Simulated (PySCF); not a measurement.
# CH5Ge (SMILES [CH2][GeH3]), step by step

Wanted: a transition-state search (UHF-D3(BJ)/LANL08), then the harmonic vibrations, then a reaction path (UHF-D3(BJ)/LANL08), then a single-point energy (UHF-D3(BJ)/LANL08), then a single-point energy (UBP86-D3(BJ)/6-31G*), then the energy of CH5Ge. Input form: a Python script.

The results are computed with PySCF 2.14.0.

## Step 1: The structure to begin with

CH5Ge: 7 atoms, total charge 0, spin state doublet. As SMILES, `[CH2][GeH3]`. The run starts from this shape.

Bond lengths: C1–Ge2 1.919 Å, C1–H3 1.084 Å, C1–H4 1.084 Å, Ge2–H6 1.543 Å, Ge2–H7 1.537 Å. Angles: C1–Ge2–H6 110.8°, C1–Ge2–H7 110.0°, Ge2–C1–H3 122.0°, Ge2–C1–H4 122.0°, H6–Ge2–H7 108.2°, H3–C1–H4 116.0°. A long bond or contact: Ge2–H5 1.846 Å.

## Step 2: A saddle-point search at UHF-D3(BJ)/LANL08 (density fitting, core potential) (run 1)

Contents of run.py:

```python
from pyscf import gto, scf
from pyscf import df
from pyscf.geomopt.geometric_solver import kernel as optimise

mol = gto.M(
    atom='''
C       -0.235900      -1.139500       0.109200
Ge       0.174700       0.724600      -0.092900
H       -1.173800      -1.561300      -0.234100
H        0.439600      -1.826300       0.606600
H       -0.816414      -0.182522      -1.358439
H       -0.409600       1.545200       1.075500
H        1.698500       0.928700      -0.109300
''',
    basis={'default': 'lanl08', 'C': '6-311g**', 'H': '6-311g**'},
    spin=1,
    ecp={'Ge': 'lanl08'},
    max_memory=1860,
    verbose=3,
)

calc0 = scf.UHF(mol)
calc0 = calc0.density_fit(auxbasis=df.aug_etb(mol, beta=2.0))
calc0.disp = 'd3bj'
calc0 = calc0.newton()
converged, mol_eq = optimise(calc0, maxsteps=60, transition=True, hessian=True)
print('converged:', converged)
print(mol_eq.tostring())

calc0.reset(mol_eq)
mol = mol_eq
calc0.kernel()
energy = calc0.e_tot
print('E = %.10f Eh' % energy)
```

The run is started by

```console
OMP_NUM_THREADS=1 python run.py
```

The log of the run:

```text
converged SCF energy = -44.2965764051982  <S^2> = 0.93007062  2S+1 = 2.1726211

WARN: DFTD3 does not support analytical Hessian, using finite difference

WARN: Mole.unit (angstrom) is changed to Bohr

maxiter                   60
transition                True
----------------------------------------------------------
 Transition state optimization requested.
Custom engine selected.
Requested bond order-based connectivity but it is not available in the current engine
Bonds will be generated from interatomic distances less than 1.20 times sum of covalent radii
Creating artificial bond to isolated atom: 5-3
21 internal coordinates being used (instead of 21 Cartesians)
Internal coordinate system (atoms numbered from 1):
Distance 1-2
Distance 1-3
Distance 1-4
Distance 2-6
Distance 2-7
Distance 3-5
Angle 2-1-4
Angle 3-1-4
Angle 1-2-6
Angle 1-2-7
Angle 6-2-7
Angle 1-3-5
Out-of-Plane 1-2-3-4
Dihedral 3-1-2-6
Dihedral 3-1-2-7
Dihedral 4-1-2-6
Dihedral 4-1-2-7
Dihedral 2-1-3-5
Dihedral 4-1-3-5
Translation-X 1-7
Translation-Y 1-7
Translation-Z 1-7
Rotation-A 1-7
Rotation-B 1-7
Rotation-C 1-7
> ===== Optimization Info: ====
> Job type: Transition state optimization
> Maximum number of optimization cycles: 60
> Initial / maximum trust radius (Angstrom): 0.010 / 0.030
> Convergence Criteria:
> Will converge when all 5 criteria are reached:
>  |Delta-E| < 1.00e-06
>  RMS-Grad  < 3.00e-04
>  Max-Grad  < 4.50e-04
>  RMS-Disp  < 1.20e-03
>  Max-Disp  < 1.80e-03
> === End Optimization Info ===

Geometry optimization cycle 1
Cartesian coordinates (Angstrom)
 Atom        New coordinates             dX        dY        dZ
   C  -0.235900  -1.139500   0.109200    0.000000  0.000000  0.000000
  Ge   0.174700   0.724600  -0.092900   -0.000000  0.000000  0.000000
   H  -1.173800  -1.561300  -0.234100    0.000000  0.000000  0.000000
   H   0.439600  -1.826300   0.606600    0.000000  0.000000  0.000000
   H  -0.816414  -0.182522  -1.358439    0.000000  0.000000  0.000000
   H  -0.409600   1.545200   1.075500    0.000000  0.000000  0.000000
   H   1.698500   0.928700  -0.109300   -0.000000  0.000000  0.000000

WARN: Mole.unit (angstrom) is changed to Bohr

converged SCF energy = -44.296576405299  <S^2> = 0.93007147  2S+1 = 2.1726219
--------------- SecondOrderDFUHF_Scanner gradients ---------------
         x                y                z
0 C    -0.0114777499     0.0278663685    -0.0350454067
1 Ge     0.0203901970     0.0246727492     0.0022985365
2 H    -0.0045520406    -0.0038047087    -0.0093872670
3 H     0.0021433206     0.0048618251     0.0063756365
4 H    -0.0162557731    -0.0495123963     0.0145625799
5 H     0.0014515222    -0.0029121880     0.0116920532
6 H     0.0083005238    -0.0011716499     0.0095038677
----------------------------------------------
cycle 1: E = -44.2965764053  dE = -44.2966  norm(grad) = 0.0812042
>> Using Hessian data provided via params...
>> Initial Cartesian Hessian Eigenvalues
Hessian Eigenvalues:  -2.345e-01 -1.862e-02 -4.939e-03 -9.892e-08  3.271e-09  9.792e-08  1.105e-03
 3.964e-03  1.304e-02  1.776e-02  2.893e-02  4.473e-02    .....    4.098e-01  7.279e-01  9.013e-01

== Summary of harmonic free energy analysis ==
Note: Rotational symmetry is set to 1 regardless of true symmetry
2 Imaginary Frequencies (cm^-1): 1924.042i 594.746i
Note: Free energy does not include contribution from imaginary mode(s)

Free energy contributions calculated at @ 300.00 K:
Zero-point vibrational energy:                                   26.1330 kcal/mol
H   (Trans + Rot + Vib = Tot):   1.4904 +   0.8942 +   0.5702 =   2.9548 kcal/mol
S   (Trans + Rot + Vib = Tot):  39.4502 +  21.6387 +   2.5169 =  63.6059 cal/mol/K
TS  (Trans + Rot + Vib = Tot):  11.8351 +   6.4916 +   0.7551 =  19.0818 kcal/mol

Ground State Electronic Energy    : E0                        =   -44.29657641 au (    -27796.5214 kcal/mol)
Free Energy Correction (Harmonic) : ZPVE + [H-TS]_T,R,V       =     0.01594564 au (        10.0060 kcal/mol)
Gibbs Free Energy (Harmonic)      : E0 + ZPVE + [H-TS]_T,R,V  =   -44.28063077 au (    -27786.5153 kcal/mol)

Step    0 : Gradient = 3.069e-02/5.411e-02 (rms/max) Energy = -44.2965764053
Hessian Eigenvalues:  -2.825e+00 -5.106e-02 -6.972e-03 -1.281e-06 -2.516e-07 -1.147e-07  3.571e-08
 3.263e-07  7.972e-07  2.100e-02  4.739e-02  5.505e-02    .....    2.302e-01  3.608e-01  3.678e-01

Geometry optimization cycle 2
Cartesian coordinates (Angstrom)
 Atom        New coordinates             dX        dY        dZ
   C  -0.235292  -1.137499   0.109681    0.000608  0.002001  0.000481
  Ge   0.178238   0.727808  -0.087506    0.003538  0.003208  0.005394
   H  -1.172122  -1.562224  -0.233425    0.001678 -0.000924  0.000675
   H   0.439982  -1.824337   0.607081    0.000382  0.001963  0.000481
   H  -0.830234  -0.192811  -1.376660   -0.013820 -0.010289 -0.018221
   H  -0.405405   1.548315   1.081024    0.004195  0.003115  0.005524
   H   1.701919   0.929626  -0.103632    0.003419  0.000926  0.005668
converged SCF energy = -44.2952188822306  <S^2> = 0.99254503  2S+1 = 2.2293901
--------------- SecondOrderDFUHF_Scanner gradients ---------------
         x                y                z
0 C    -0.0101269592     0.0264340750    -0.0326580874
1 Ge     0.0178220258     0.0206809839    -0.0002629440
2 H    -0.0045127427    -0.0041978855    -0.0095839548
3 H     0.0017990410     0.0044271482     0.0064342817
[... 45 lines left out ...]
converged SCF energy = -44.2915795402287  <S^2> = 1.1746757  2S+1 = 2.3871956
[... 51 lines left out ...]
converged SCF energy = -44.2839692833922  <S^2> = 1.3448694  2S+1 = 2.5257627
[... 51 lines left out ...]
converged SCF energy = -44.2797137812605  <S^2> = 1.4236077  2S+1 = 2.5873598
[... 51 lines left out ...]
converged SCF energy = -44.2779455849783  <S^2> = 1.4376845  2S+1 = 2.5982182
[... 51 lines left out ...]
converged SCF energy = -44.2773094137862  <S^2> = 1.4027076  2S+1 = 2.5711535
[... 52 lines left out ...]
converged SCF energy = -44.2775585094275  <S^2> = 1.4383744  2S+1 = 2.5987493
[... 51 lines left out ...]
converged SCF energy = -44.2811395469452  <S^2> = 1.4151285  2S+1 = 2.5807972
[... 51 lines left out ...]
converged SCF energy = -44.2799695466185  <S^2> = 1.4395889  2S+1 = 2.5996838
[... 52 lines left out ...]
converged SCF energy = -44.2795634287037  <S^2> = 1.4400851  2S+1 = 2.6000655
[... 51 lines left out ...]
converged SCF energy = -44.2793769646529  <S^2> = 1.4377832  2S+1 = 2.5982942
[... 51 lines left out ...]
converged SCF energy = -44.283226011381  <S^2> = 1.3832411  2S+1 = 2.5559664
[... 51 lines left out ...]
converged SCF energy = -44.2886215017279  <S^2> = 1.2916559  2S+1 = 2.4832688
[... 51 lines left out ...]
converged SCF energy = -44.2943484180719  <S^2> = 1.1578368  2S+1 = 2.373046
[... 51 lines left out ...]
converged SCF energy = -44.2965557265878  <S^2> = 1.1047171  2S+1 = 2.3278463
[... 51 lines left out ...]
converged SCF energy = -44.300156167729  <S^2> = 1.0024401  2S+1 = 2.2382494
[... 51 lines left out ...]
converged SCF energy = -44.3028468837625  <S^2> = 0.91714224  2S+1 = 2.1606871
[... 51 lines left out ...]
converged SCF energy = -44.3070794922472  <S^2> = 0.88097484  2S+1 = 2.126946
[... 51 lines left out ...]
converged SCF energy = -44.3105263784025  <S^2> = 0.86177409  2S+1 = 2.108814
[... 51 lines left out ...]
converged SCF energy = -44.3125421731608  <S^2> = 0.85733144  2S+1 = 2.1045963
[... 51 lines left out ...]
converged SCF energy = -44.314706682498  <S^2> = 0.85290621  2S+1 = 2.1003868
[... 51 lines left out ...]
converged SCF energy = -44.316116479038  <S^2> = 0.8535214  2S+1 = 2.1009725
[... 51 lines left out ...]
converged SCF energy = -44.3171781147257  <S^2> = 0.84370572  2S+1 = 2.0916077
[... 52 lines left out ...]
converged SCF energy = -44.3172460366583  <S^2> = 0.85144957  2S+1 = 2.0989994
[... 52 lines left out ...]
converged SCF energy = -44.3172624444848  <S^2> = 0.8513752  2S+1 = 2.0989285
[... 51 lines left out ...]
converged SCF energy = -44.3174846100194  <S^2> = 0.84782526  2S+1 = 2.0955431
[... 11 lines left out ...]
Step   51 : Displace = 1.516e-02/2.282e-02 (rms/max) Trust = 1.500e-02 (+) Grad = 7.499e-04/8.813e-04 (rms/max) E (change) = -44.3174846100 (-1.253e-04) Quality = 0.966
Hessian Eigenvalues:  -5.043e-01 -1.245e-06 -2.261e-07 -1.037e-07  3.984e-08  3.447e-07  8.013e-07
 5.081e-03  7.499e-03  4.445e-02  7.031e-02  1.113e-01    .....    3.769e-01  4.422e-01  1.266e+00

Geometry optimization cycle 53
Cartesian coordinates (Angstrom)
 Atom        New coordinates             dX        dY        dZ
   C  -0.275659  -1.150148   0.158228    0.003924 -0.000420  0.000017
  Ge   0.200015   0.707735  -0.024571    0.010708 -0.001373 -0.003448
   H  -1.300227  -1.434702   0.306064    0.005840  0.007856  0.031073
   H   0.415736  -1.921703  -0.124918   -0.011277 -0.003909 -0.029173
   H  -0.426154  -0.304607  -1.172448   -0.007390 -0.003460  0.000089
   H  -0.630835   1.650531   0.820217   -0.010215 -0.006734 -0.017514
   H   1.694206   0.941749   0.033978    0.008408  0.008034  0.018954
converged SCF energy = -44.3176083215435  <S^2> = 0.84948178  2S+1 = 2.0971235
--------------- SecondOrderDFUHF_Scanner gradients ---------------
         x                y                z
0 C    -0.0000156423    -0.0005890921     0.0005509139
1 Ge    -0.0002107928     0.0000917257     0.0002148107
2 H     0.0001321140     0.0002376522    -0.0006537637
3 H     0.0001670807     0.0000101243     0.0004661478
4 H    -0.0002055627     0.0002630982    -0.0004293009
5 H     0.0001642332     0.0000338370     0.0002013520
6 H    -0.0000314301    -0.0000473453    -0.0003501598
----------------------------------------------
cycle 53: E = -44.3176083215  dE = -0.000123712  norm(grad) = 0.0014095
Step   52 : Displace = 2.135e-02/3.061e-02 (rms/max) Trust = 2.121e-02 (+) Grad = 5.327e-04/8.067e-04 (rms/max) E (change) = -44.3176083215 (-1.237e-04) Quality = 0.983
Hessian Eigenvalues:  -5.047e-01 -1.239e-06 -2.212e-07 -1.052e-07  4.069e-08  3.445e-07  8.016e-07
 5.026e-03  7.587e-03  4.451e-02  7.037e-02  1.113e-01    .....    3.769e-01  4.425e-01  1.266e+00

Geometry optimization cycle 54
Cartesian coordinates (Angstrom)
 Atom        New coordinates             dX        dY        dZ
   C  -0.270996  -1.150828   0.158708    0.004663 -0.000680  0.000479
  Ge   0.213536   0.703457  -0.031731    0.013521 -0.004278 -0.007160
   H  -1.288602  -1.431477   0.357295    0.011625  0.003225  0.051231
   H   0.399522  -1.924595  -0.165809   -0.016214 -0.002892 -0.040891
   H  -0.436251  -0.300822  -1.166688   -0.010097  0.003785  0.005760
   H  -0.644685   1.642200   0.788316   -0.013851 -0.008331 -0.031901
   H   1.704370   0.950461   0.056201    0.010165  0.008712  0.022223
converged SCF energy = -44.3176782908595  <S^2> = 0.8475888  2S+1 = 2.0953174
--------------- SecondOrderDFUHF_Scanner gradients ---------------
         x                y                z
0 C     0.0000555732     0.0003268163    -0.0004503383
1 Ge    -0.0000803038     0.0000470675    -0.0000762030
2 H    -0.0000687475    -0.0000906237     0.0000100447
3 H     0.0000334827    -0.0000566266     0.0000888384
4 H     0.0000257388    -0.0000256578     0.0005234544
5 H     0.0000135786    -0.0001119586    -0.0000964973
6 H     0.0000206781    -0.0000890171     0.0000007012
----------------------------------------------
cycle 54: E = -44.3176782909  dE = -6.99693e-05  norm(grad) = 0.000811259
Step   53 : Displace = 3.137e-02/4.525e-02 (rms/max) Trust = 3.000e-02 (+) Grad = 3.066e-04/5.592e-04 (rms/max) E (change) = -44.3176782909 (-6.997e-05) Quality = 0.969
Hessian Eigenvalues:  -5.048e-01 -1.252e-06 -2.739e-07 -1.797e-07  4.107e-08  3.524e-07  8.020e-07
 4.964e-03  7.570e-03  4.450e-02  7.043e-02  1.113e-01    .....    3.769e-01  4.428e-01  1.267e+00

Geometry optimization cycle 55
Cartesian coordinates (Angstrom)
 Atom        New coordinates             dX        dY        dZ
   C  -0.270549  -1.151171   0.159421    0.000447 -0.000343  0.000714
  Ge   0.214327   0.703428  -0.032532    0.000790 -0.000029 -0.000801
   H  -1.288537  -1.428799   0.359172    0.000065  0.002678  0.001877
   H   0.397618  -1.925834  -0.167453   -0.001904 -0.001239 -0.001644
   H  -0.436341  -0.303847  -1.168656   -0.000090 -0.003024 -0.001968
   H  -0.644314   1.641203   0.789328    0.000371 -0.000997  0.001012
   H   1.704692   0.953418   0.057012    0.000322  0.002957  0.000810
converged SCF energy = -44.3176795195659  <S^2> = 0.84876757  2S+1 = 2.0964423
--------------- SecondOrderDFUHF_Scanner gradients ---------------
         x                y                z
0 C    -0.0000417737    -0.0002062667     0.0001149951
1 Ge     0.0000725861     0.0000540232    -0.0000360168
2 H     0.0000540362     0.0000895880    -0.0000302109
3 H     0.0000014283     0.0000319882    -0.0000025886
4 H    -0.0000554620    -0.0000033655    -0.0001072303
5 H    -0.0000377562     0.0000183221     0.0000445986
6 H     0.0000069413     0.0000157107     0.0000164528
----------------------------------------------
cycle 55: E = -44.3176795196  dE = -1.22871e-06  norm(grad) = 0.000314311
Step   54 : Displace = 2.514e-03/3.624e-03 (rms/max) Trust = 3.000e-02 (=) Grad = 1.188e-04/2.398e-04 (rms/max) E (change) = -44.3176795196 (-1.229e-06) Quality = 0.659
Hessian Eigenvalues:  -5.062e-01 -2.020e-03 -1.178e-06 -2.028e-07  4.104e-08  2.966e-07  7.900e-07
 8.701e-06  6.932e-03  4.381e-02  7.409e-02  1.113e-01    .....    3.769e-01  4.543e-01  1.276e+00

Geometry optimization cycle 56
Cartesian coordinates (Angstrom)
 Atom        New coordinates             dX        dY        dZ
   C  -0.270735  -1.151057   0.159346   -0.000186  0.000114 -0.000076
  Ge   0.214114   0.703316  -0.032401   -0.000213 -0.000112  0.000130
   H  -1.288478  -1.429824   0.359199    0.000059 -0.001025  0.000027
   H   0.397847  -1.925393  -0.167600    0.000229  0.000441 -0.000147
   H  -0.436176  -0.303096  -1.168092    0.000165  0.000751  0.000564
   H  -0.644222   1.641670   0.788773    0.000093  0.000467 -0.000555
   H   1.704543   0.952777   0.057065   -0.000149 -0.000641  0.000054
converged SCF energy = -44.3176797340929  <S^2> = 0.84838511  2S+1 = 2.0960774
--------------- SecondOrderDFUHF_Scanner gradients ---------------
         x                y                z
0 C    -0.0000205801     0.0000286763    -0.0000617480
1 Ge     0.0000053050     0.0000116763    -0.0000607580
2 H     0.0000144218     0.0000086312    -0.0000071006
3 H     0.0000007079     0.0000010283     0.0000035276
4 H    -0.0000038485    -0.0000399634     0.0000914464
5 H    -0.0000014386    -0.0000111243     0.0000118371
6 H     0.0000054325     0.0000010757     0.0000227955
----------------------------------------------
cycle 56: E = -44.3176797341  dE = -2.14527e-07  norm(grad) = 0.000141606
Step   55 : Displace = 6.876e-04/1.011e-03 (rms/max) Trust = 3.000e-02 (=) Grad = 5.352e-05/9.987e-05 (rms/max) E (change) = -44.3176797341 (-2.145e-07) Quality = 0.982
Hessian Eigenvalues:  -5.062e-01 -2.020e-03 -1.178e-06 -2.028e-07  4.104e-08  2.966e-07  7.900e-07
 8.701e-06  6.932e-03  4.381e-02  7.409e-02  1.113e-01    .....    3.769e-01  4.543e-01  1.276e+00
Converged! =D

converged: True
C          -0.27073531       -1.15105750        0.15934571
Ge          0.21411419        0.70331552       -0.03240115
H          -1.28847783       -1.42982369        0.35919876
H           0.39784731       -1.92539281       -0.16760028
H          -0.43617583       -0.30309608       -1.16809212
H          -0.64422155        1.64166989        0.78877294
H           1.70454280        0.95277707        0.05706520

converged SCF energy = -44.3176797340389  <S^2> = 0.84837654  2S+1 = 2.0960692
E = -44.3176797340 Eh
```

It took 1.9 min on 1 thread of Arm Neoverse V2, shared host; peak memory 0.32 GiB.

Step by step:

| step | energy from the first frame kept (eV) | largest force (eV/Å) |
| --- | --- | --- |
| 0 | 0.0000 | 2.7824 |
| 3 | 0.1360 | 1.9259 |
| 6 | 0.4087 | 1.0848 |
| 9 | 0.5070 | 1.0286 |
| 12 | 0.5302 | 1.1920 |
| 15 | 0.4201 | 1.1261 |
| 18 | 0.4569 | 0.9477 |
| 21 | 0.4680 | 1.0011 |
| 24 | 0.2940 | 0.9445 |
| 27 | 0.0606 | 1.0606 |
| 30 | -0.0517 | 0.8319 |
| 33 | -0.1706 | 0.8004 |
| 36 | -0.3360 | 0.4616 |
| 39 | -0.4345 | 0.3111 |
| 42 | -0.5153 | 0.1961 |
| 45 | -0.5606 | 0.3105 |
| 48 | -0.5596 | 0.1601 |
| 51 | -0.5689 | 0.0453 |
| 54 | -0.5742 | 0.0123 |
| 55 | -0.5743 | 0.0051 |

After the run. Bond lengths: C1–Ge2 1.926 Å, C1–H3 1.074 Å, C1–H4 1.074 Å, Ge2–H5 1.651 Å, Ge2–H6 1.514 Å, Ge2–H7 1.514 Å. Angles: C1–Ge2–H5 51.9°, C1–Ge2–H6 113.6°, C1–Ge2–H7 113.6°, Ge2–C1–H3 120.5°, Ge2–C1–H4 120.5°, H5–Ge2–H6 121.9°, H5–Ge2–H7 121.9°, H6–Ge2–H7 115.1°, H3–C1–H4 117.3°.

## Step 3: The harmonic vibrations at UHF-D3(BJ)/LANL08 (density fitting, core potential) (run 2)

Contents of calc.py:

```python
import numpy
from pyscf import gto, symm
from pyscf import df
from pyscf.hessian import thermo

mol = gto.Mole()
mol.atom = '''
C   -0.404907  -1.554570   0.165721
Ge   0.079942   0.299803  -0.026026
H   -1.422805  -1.833292   0.365622
H    0.263520  -2.328861  -0.161177
H   -0.570348  -0.706609  -1.161717
H   -0.777316   1.238515   0.795828
H    1.570577   0.548528   0.062359
'''
mol.basis = {'default': 'lanl08', 'C': '6-311g**', 'H': '6-311g**'}
mol.max_memory = 1860
mol.spin = 1
mol.ecp = {'Ge': 'lanl08'}
mol.verbose = 3
mol.build()

calc0 = mol.UHF()
calc0 = calc0.density_fit(auxbasis=df.aug_etb(mol, beta=2.0))
calc0.disp = 'd3bj'
calc0 = calc0.newton()
calc0.kernel()

energy = calc0.e_tot
print('E = %.10f Eh' % energy)
hess = calc0.Hessian().kernel()
modes = thermo.harmonic_analysis(mol, hess)
print('frequencies (1/cm)', numpy.round(modes['freq_wavenumber'], 1))
symm.geom.TOLERANCE = 1e-3  # for the symmetry number
th = thermo.thermo(calc0, modes['freq_au'], 350, 101325)
thermo.dump_thermo(mol, th)
```

The run is started by

```console
OMP_NUM_THREADS=1 python calc.py
```

The log of the run:

```text
converged SCF energy = -44.3176797218641  <S^2> = 0.84837657  2S+1 = 2.0960692
E = -44.3176797219 Eh

WARN: DFTD3 does not support analytical Hessian, using finite difference

WARN: Mole.unit (angstrom) is changed to Bohr

frequencies (1/cm) [   0. +2032.1j  339.6   +0.j   535.    +0.j   552.5   +0.j
  652.3   +0.j   694.3   +0.j   843.    +0.j   895.6   +0.j
 1026.8   +0.j  1471.1   +0.j  1675.1   +0.j  2252.1   +0.j
 2254.9   +0.j  3282.9   +0.j  3398.8   +0.j ]
temperature 350.0000 [K]
pressure 101325.00 [Pa]
Rotational constants [GHz] 70.41367 9.66561 9.17510
Symmetry number 1
Zero-point energy (ZPE) 0.04528 [Eh]   118873.125 [J/mol]
                           tot       elec      trans        rot        vib
Entropy [J/mol/K]       285.503      5.763    168.155     91.830     19.756
Cv [J/mol/K]             62.100      0.000     12.472     12.472     37.156
Cp [J/mol/K]             70.414      0.000     20.786     12.472     37.156
Internal energy [J/mol]                      4365.091   4365.091 123702.037
Internal energy [Eh]   -44.26724  -44.31768
Enthalpy [J/mol]                             7275.152   4365.091 123702.037
Enthalpy [Eh]          -44.26613
Gibbs free energy [J/mol]                  -51578.939 -27775.381 116787.489
Gibbs free energy [Eh] -44.30419
```

Run time: 19 s. Hardware: 1 thread of Arm Neoverse V2, shared host; peak memory 0.31 GiB.

[end of part 1 of 4]
